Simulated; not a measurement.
# Nb2H2Pb: what a guessed cell relaxes into, part 4 of 4

Where does this trial cell of Nb2H2Pb go when cell and atoms are let free?

DFT PBE, scalar-relativistic, plane waves, PAW.

### 7 Changed: starting moments, mixing.algorithm broyden, mixing.beta 0.2, chi_scale 0.3, spin_polarized true

Contents of input.yaml:

```yaml
crystal:
  lattice:
    - [3.4556027828, 0.0, 0.0]
    - [-1.7278013914, 2.9926397953, 0.0]
    - [0.0, 0.0, 7.0621785863]
  atoms:
    - { symbol: Nb, position: [0.6666666667, 0.3333333333, 0.6328939403], spin: 3.0 }
    - { symbol: Nb, position: [0.3333333333, 0.6666666667, 0.3671060597], spin: 3.0 }
    - { symbol: H, position: [0.3333333333, 0.6666666667, 0.6416886614], spin: 2.0 }
    - { symbol: H, position: [0.6666666667, 0.3333333333, 0.3583113386], spin: 2.0 }
    - { symbol: Pb, position: [0.0, 0.0, 0.0], spin: 2.0 }
basis:
  ecutwfc: 420
kpoints:
  mp_grid: { grid: [12, 12, 6] }
hamiltonian:
  xc: pbe
scf:
  occupations: { method: gaussian, width: 0.1 }
  mixing: { algorithm: broyden, beta: 0.2 }
  initial_density: { chi_scale: 0.3 }
output:
  forces: true
  eigenvalues: true
  stress: true
relax:
  adjacent_minimum: "off"
  f_tol: 0.01
  max_steps: 80
  cell: { stress_tol: 0.05 }
magnetization:
  spin_polarized: true
```

The run is started by

```sh
> dft run input.yaml --threads 1 --pin off --max-ram 2560MiB --backend cpu --events-out ev --progress --plain --runs-dir out
```

Log (excerpt; [...] marks lines left out):

```text
Warning: where an SCF of this run starts from atoms to list the orders of its open shells, H (sites 2, 3, from 0) starts with 1.00 μB on its 1s shell, in the place of the 2.00 μB that the deck gives it: its open shells can hold no more by Hund's first rule. To start from spheres of the [...]
Warning: RAYON_NUM_THREADS=1 ignored (pool sized by the plan → 1); use --threads N
[...]
Pseudopotentials: kind: paw
Pseudopotential: Nb, paw, valence charge 13, recommended cutoff 420 eV (normal), Nb.paw
Pseudopotential: H, paw, valence charge 1, recommended cutoff 420 eV (normal), H.paw
Pseudopotential: Pb, paw, valence charge 14, recommended cutoff 420 eV (normal), Pb.paw
Functional definition: PBE
[...]
WARN: the starting moments were not kept: the SCF closed with an absolute magnetisation of 9.3e-6 μB, where they sum to 12 μB in size (5 sites). That is at most 0.1 of that sum. Measured as dr2_m measures the in/out step, that magnetisation stands 5.0e-12 eV from none, at or under the [...]
  F+E_penalty+E_count = -21042.49335320 eV   max|allowed force component| = 4.895e-3 eV/Å   (the final SCF, on the basis selected at the relaxed cell)
  cell:  # Å, volume = 73.4872 Å³
    - [3.4603468040766066, 1.273743464041377e-33, 1.2379720826801855e-18]
    - [-1.7301734020383033, 2.9967482382346353, -6.189860413400921e-19]
    - [2.530030354254695e-18, -2.1692799543194056e-34, 7.086666011856794]
  atoms:
    - { symbol: Nb, position: [0.6666666666666666, 0.3333333333333333, 0.6305250876303804] }
    - { symbol: Nb, position: [0.3333333333333333, 0.6666666666666666, 0.3694749123696196] }
    - { symbol: H, position: [0.3333333333333333, 0.6666666666666666, 0.6424322767068623] }
    - { symbol: H, position: [0.6666666666666666, 0.3333333333333333, 0.35756772329313763] }
    - { symbol: Pb, position: [4.453322650644464e-36, 1.4479999837207096e-35, 4.912714836586027e-20] }
```

It took 6 min on 1 thread of Intel Xeon at 2.50GHz (Skylake/Cascade Lake), shared host; peak memory 0.65 GiB.

| run | ending | energy change | pressure (GPa) | gap (eV) | force (eV/Å) | cycles | time |
| --- | --- | --- | --- | --- | --- | --- | --- |
| step 6 | converged | 0 | 0.0 | 0.00 | 0.00 | - | 1.9 min |
| variant | converged | 0.0 meV/atom | 0.0 | 0.00 | 0.00 | - | 6 min |

With the changed spin polarisation, mixing and start the energy stays within 0.5 meV/atom: no moment survives, so both runs end on the same non-magnetic state.

### 8 Outcome

The summary covers parts 1 to 4. Changes of volume or cell count from the first structure of part 1.

| quantity | value |
| --- | --- |
| symmetry at the end (tolerance 0.05 Å) | space group P-3m1 (No. 164) |
| conventional cell | a = 3.460 Å, b = 3.460 Å, c = 7.087 Å, α = 90.00°, β = 90.00°, γ = 120.00° |
| volume | 14.70 Å³/atom |
| energy over the elements (uncorrected; H, N, O, F and Cl as molecules) | +0.05 eV/atom |
| gap on the mesh | none (metal) |

In words: The space group P-3m1 (No. 164) is kept, and the volume per atom shrinks by 10.8 % from the first guess. The formation energy of this structure is too near zero to say whether it is bound against the elements. No finished test with a distortion of lower symmetry is shown, so the end may be a saddle point. The runs treat Pb without spin-orbit coupling. Other magnetic orders were not searched.
